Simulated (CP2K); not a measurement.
# CH5BOSi (SMILES B[SiH2]C=O): B3LYP/6-31G(d) (spherical functions)

Aim: the vertical ionisation energy of CH5BOSi at B3LYP/6-31G* (spherical functions), from 2 runs. 

Program for the calculation: CP2K 2026.2.

2 further runs of the same task are left out: 1 that didn't finish, 1 set aside as unsound or not needed.

**1. The molecule**

CH5BOSi: 9 atoms, total charge 0, spin state singlet. As SMILES, `B[SiH2]C=O`. The coordinates come from a PBE0-D4/def2-TZVP relaxation. This is one conformer, not always the lowest.

Bond lengths: B1–Si2 2.006 Å, Si2–C3 1.933 Å, C3–O4 1.202 Å, B1–H5 1.196 Å, B1–H6 1.194 Å, Si2–H7 1.484 Å, Si2–H8 1.495 Å, C3–H9 1.118 Å. Some angles: B1–Si2–C3 108.4°, Si2–C3–O4 123.6°, B1–Si2–H7 117.0°, B1–Si2–H8 106.3°, C3–Si2–H7 108.9°, C3–Si2–H8 105.6°, Si2–B1–H5 119.1°, Si2–B1–H6 123.0°, Si2–C3–H9 116.8°, O4–C3–H9 119.6°.

**2. A single-point energy at B3LYP/6-31G(d) (spherical functions)**

The input, job.inp:

```
&FORCE_EVAL
  METHOD QUICKSTEP
  &DFT
    BASIS_SET_FILE_NAME ./6_31gs.basis
    POTENTIAL_FILE_NAME POTENTIAL
    &QS
      METHOD GAPW
      EPS_DEFAULT 1.0E-10
    &END QS
    &MGRID
      CUTOFF 280
      REL_CUTOFF 50
      NGRIDS 4
    &END MGRID
    &POISSON
      PERIODIC NONE
      POISSON_SOLVER MULTIPOLE
    &END POISSON
    &SCF
      SCF_GUESS ATOMIC
      EPS_SCF 1.0E-07
      MAX_SCF 100
      ADDED_MOS 3
      &DIAGONALIZATION
        ALGORITHM STANDARD
      &END DIAGONALIZATION
      &MIXING
        METHOD DIRECT_P_MIXING
        ALPHA 0.4
      &END MIXING
    &END SCF
    &XC
      &XC_FUNCTIONAL
        &HYB_GGA_XC_B3LYP
        &END HYB_GGA_XC_B3LYP
      &END XC_FUNCTIONAL
      &HF
        FRACTION 0.2
        &SCREENING
          EPS_SCHWARZ 1.0E-10
        &END SCREENING
        &MEMORY
          MAX_MEMORY 1050
        &END MEMORY
      &END HF
    &END XC
    &PRINT
      &MOMENTS
        PERIODIC F
        REFERENCE COM
        MAX_MOMENT 1
      &END MOMENTS
      &MO ON
        ENERGIES T
        OCCUPATION_NUMBERS T
        NDIGITS 6
        &EACH
          QS_SCF 0
        &END EACH
        ADD_LAST NUMERIC
      &END MO
      &LOWDIN ON
      &END LOWDIN
      &HIRSHFELD OFF
      &END HIRSHFELD
    &END PRINT
  &END DFT
  &SUBSYS
    &CELL
      ABC 11 10.3 11.2
      PERIODIC NONE
    &END CELL
    &COORD
      B     -0.950100     0.850000    -1.073100
      Si     0.610800    -0.206000    -0.386500
      C      0.330600    -0.553700     1.494500
      O      1.022800    -0.098400     2.365800
      H     -2.057600     0.518200    -0.767000
      H     -0.828800     1.799400    -1.786900
      H      1.958100     0.387600    -0.570700
      H      0.542000    -1.540900    -1.055900
      H     -0.539200    -1.202400     1.762900
    &END COORD
    &TOPOLOGY
      &CENTER_COORDINATES
      &END CENTER_COORDINATES
    &END TOPOLOGY
    &KIND B
      BASIS_SET 6-31Gs
      POTENTIAL ALL
      LEBEDEV_GRID 194
      RADIAL_GRID 100
    &END KIND
    &KIND Si
      BASIS_SET 6-31Gs
      POTENTIAL ALL
      LEBEDEV_GRID 194
      RADIAL_GRID 100
    &END KIND
    &KIND C
      BASIS_SET 6-31Gs
      POTENTIAL ALL
      LEBEDEV_GRID 194
      RADIAL_GRID 100
    &END KIND
    &KIND O
      BASIS_SET 6-31Gs
      POTENTIAL ALL
      LEBEDEV_GRID 194
      RADIAL_GRID 100
    &END KIND
    &KIND H
      BASIS_SET 6-31Gs
      POTENTIAL ALL
      LEBEDEV_GRID 194
      RADIAL_GRID 100
    &END KIND
  &END SUBSYS
&END FORCE_EVAL
&GLOBAL
  PROJECT job
  RUN_TYPE ENERGY
  PRINT_LEVEL MEDIUM
&END GLOBAL
```

The run is started by

```console
$ OMP_NUM_THREADS=1 cp2k.psmp job.inp > job.out
```

Output, shortened:

```text
CP2K| version string:                                       CP2K version 2026.2
[...]
 GLOBAL| Method name                                                        CP2K
[...]
 GLOBAL| Run type                                                         ENERGY
[...]
 DFT| Spin restricted Kohn-Sham (RKS) calculation                            RKS
 DFT| Multiplicity                                                             1
[...]
 DFT| Charge                                                                   0
[...]
 FUNCTIONAL| HYB_GGA_XC_B3LYP:
[...]
 QS| Method:                                                                GAPW
[...]
 QS| Density cutoff [a.u.]:                                                140.0
[...]
 QS| Relative density cutoff [a.u.]:                                        25.0
[...]
                             - Atoms:                                          9
[...]
                             - Spherical basis functions:                     70
[...]
 Number of electrons:                                                         38
[...]
     1 P_Mix/Diag. 0.40E+00    7.6     0.70844293      -430.9753429580 -4.31E+02
[...]
    16 DIIS/Diag.  0.19E-06    3.2     0.00000009      -430.6095028452  0.00E+00
  *** SCF run converged in    16 steps ***
[...]
  Overlap energy of the core charge distribution:               0.00001293392406
  Self energy of the core charge distribution:               -250.98798169480122
  Core Hamiltonian energy:                                   -179.66645222896597
  Hartree energy:                                              77.51811990035696
  Exchange-correlation energy:                                -11.48862678469437
  Hartree-Fock Exchange energy:                                -7.87777826707292
[...]
                     Mulliken Population Analysis
 #  Atom  Element  Kind  Atomic population                           Net charge
       1     B        1          5.050267                             -0.050267
       2     Si       2         13.728584                              0.271416
       3     C        3          5.935073                              0.064927
       4     O        4          8.329229                             -0.329229
       5     H        5          0.992158                              0.007842
       6     H        5          0.983502                              0.016498
       7     H        5          1.043358                             -0.043358
       8     H        5          1.051887                             -0.051887
       9     H        5          0.885943                              0.114057
 # Total charge                             38.000000                  0.000000
[...]
  Dipole moment [Debye]
    X= -0.1313507E+01 Y= -0.4426436E+00 Z= -0.1728324E+01  Total=      2.2154765
 ENERGY| Total FORCE_EVAL ( QS ) energy [hartree]           -430.609502845176621
[...]
```

It took 53 s on 1 thread of Intel Xeon at 2.70GHz, shared host; peak memory 0.78 GiB.

**3. The doublet cation, same level**

The input, molecule.inp:

```
&global
  project_name molecule
  run_type ENERGY
  print_level MEDIUM
&end global

&force_eval
  method QUICKSTEP
  &dft
    basis_set_file_name ./6_31gs.basis
    potential_file_name POTENTIAL
    charge 1
    multiplicity 2
    spin_polarized T
    &qs
      method GAPW
      eps_default 1.0E-10
    &end qs
    &mgrid
      cutoff 280
      rel_cutoff 50
      ngrids 4
    &end mgrid
    ! cluster boundary conditions
    &poisson
      periodic NONE
      poisson_solver MULTIPOLE
    &end poisson
    &scf
      scf_guess ATOMIC
      eps_scf 1.0E-07
      max_scf 60
      added_mos 3
      &diagonalization
        algorithm STANDARD
      &end diagonalization
      &mixing
        method DIRECT_P_MIXING
        alpha 0.4
      &end mixing
    &end scf
    ! functional
    &xc
      &xc_functional
        &hyb_gga_xc_b3lyp
        &end hyb_gga_xc_b3lyp
      &end xc_functional
      &hf
        fraction 0.2
        &screening
          eps_schwarz 1.0E-10
        &end screening
        &memory
          max_memory 1050
        &end memory
      &end hf
    &end xc
    &print
      &moments
        periodic F
        reference COM
        max_moment 1
      &end moments
      &mo ON
        energies T
        occupation_numbers T
        ndigits 6
        &each
          qs_scf 0
        &end each
        add_last NUMERIC
      &end mo
      &lowdin ON
      &end lowdin
      &hirshfeld OFF
      &end hirshfeld
      &mo_molden ON
        ndigits 8
      &end mo_molden
    &end print
  &end dft
  ! atoms, cell and kinds
  &subsys
    &cell
      abc 11 10.3 11.2
      periodic NONE
    &end cell
    &coord
      SCALED T
      B    0.41815000   0.56997573   0.37834375
      Si   0.56005000   0.46745146   0.43964732
      C    0.53457727   0.43369417   0.60759375
      O    0.59750455   0.47789806   0.68538839
      H    0.31746818   0.53776214   0.40567411
      H    0.42917727   0.66215049   0.31461161
      H    0.68253182   0.52508252   0.42320089
      H    0.55379545   0.33784951   0.37987946
      H    0.45550455   0.37071359   0.63155804
    &end coord
    &kind B
      basis_set 6-31Gs
      potential ALL
      lebedev_grid 194
      radial_grid 100
    &end kind
    &kind Si
      basis_set 6-31Gs
      potential ALL
      lebedev_grid 194
      radial_grid 100
    &end kind
    &kind C
      basis_set 6-31Gs
      potential ALL
      lebedev_grid 194
      radial_grid 100
    &end kind
    &kind O
      basis_set 6-31Gs
      potential ALL
      lebedev_grid 194
      radial_grid 100
    &end kind
    &kind H
      basis_set 6-31Gs
      potential ALL
      lebedev_grid 194
      radial_grid 100
    &end kind
  &end subsys
&end force_eval
```

The run is started by

```console
$ OMP_NUM_THREADS=1 cp2k.psmp molecule.inp > molecule.out
```

Output, shortened:

```text
CP2K| version string:                                       CP2K version 2026.2
[...]
 GLOBAL| Method name                                                        CP2K
[...]
 GLOBAL| Run type                                                         ENERGY
[...]
 DFT| Spin unrestricted (spin-polarized) Kohn-Sham calculation               UKS
 DFT| Multiplicity                                                             2
[...]
 DFT| Charge                                                                   1
[...]
 FUNCTIONAL| HYB_GGA_XC_B3LYP:
[...]
 QS| Method:                                                                GAPW
[...]
 QS| Density cutoff [a.u.]:                                                140.0
[...]
 QS| Relative density cutoff [a.u.]:                                        25.0
[...]
                             - Atoms:                                          9
[...]
                             - Spherical basis functions:                     70
[...]
 Number of electrons:                                                         19
[...]
     1 P_Mix/Diag. 0.40E+00    8.8     0.36318981      -424.1420134317 -4.24E+02
[...]
    27 DIIS/Diag.  0.10E-06    4.8     0.00000003      -430.2752540337  5.51E-12
  *** SCF run converged in    27 steps ***
[...]
  Overlap energy of the core charge distribution:               0.00001293391992
  Self energy of the core charge distribution:               -250.98798169480122
  Core Hamiltonian energy:                                   -180.13317429154239
  Hartree energy:                                              77.96136126421911
  Exchange-correlation energy:                                -11.19135727952263
  Hartree-Fock Exchange energy:                                -7.80597591178648
[...]
  Ideal and single determinant S**2 :                    0.750000       0.756375
[...]
  Dipole moment [Debye]
    X= -0.1617747E+01 Y= -0.1094504E+01 Z= -0.4231569E-01  Total=      1.9536722
 ENERGY| Total FORCE_EVAL ( QS ) energy [hartree]           -430.275254033737951
[...]
```

Wall time 2.4 min (1 thread of Intel Xeon at 2.70GHz, shared host); peak memory 0.96 GiB.

**4. Outcome**

Level: B3LYP/6-31G* (spherical functions).

| quantity | value |
| --- | --- |
| singlet CH5BOSi: total energy | -430.60950 Eh |
| singlet CH5BOSi: dipole moment | 2.22 D |
| singlet CH5BOSi: HOMO energy | -6.51 eV |
| singlet CH5BOSi: LUMO energy | -2.68 eV |
| singlet CH5BOSi: HOMO–LUMO gap | 3.83 eV |
| doublet cation: total energy | -430.27525 Eh |
| doublet cation: HOMO energy (highest over α and β) | -13.95 eV |
| doublet cation: LUMO energy (lowest over α and β) | -11.66 eV |
| doublet cation: ⟨S²⟩ | 0.756 |
| vertical ionisation energy (to the doublet cation) | 9.095 eV |

What this shows: Removing an electron at fixed nuclei costs 9.10 eV (878 kJ/mol). −ε(HOMO) before ionisation, 6.51 eV, is 2.59 eV below this ionisation energy.
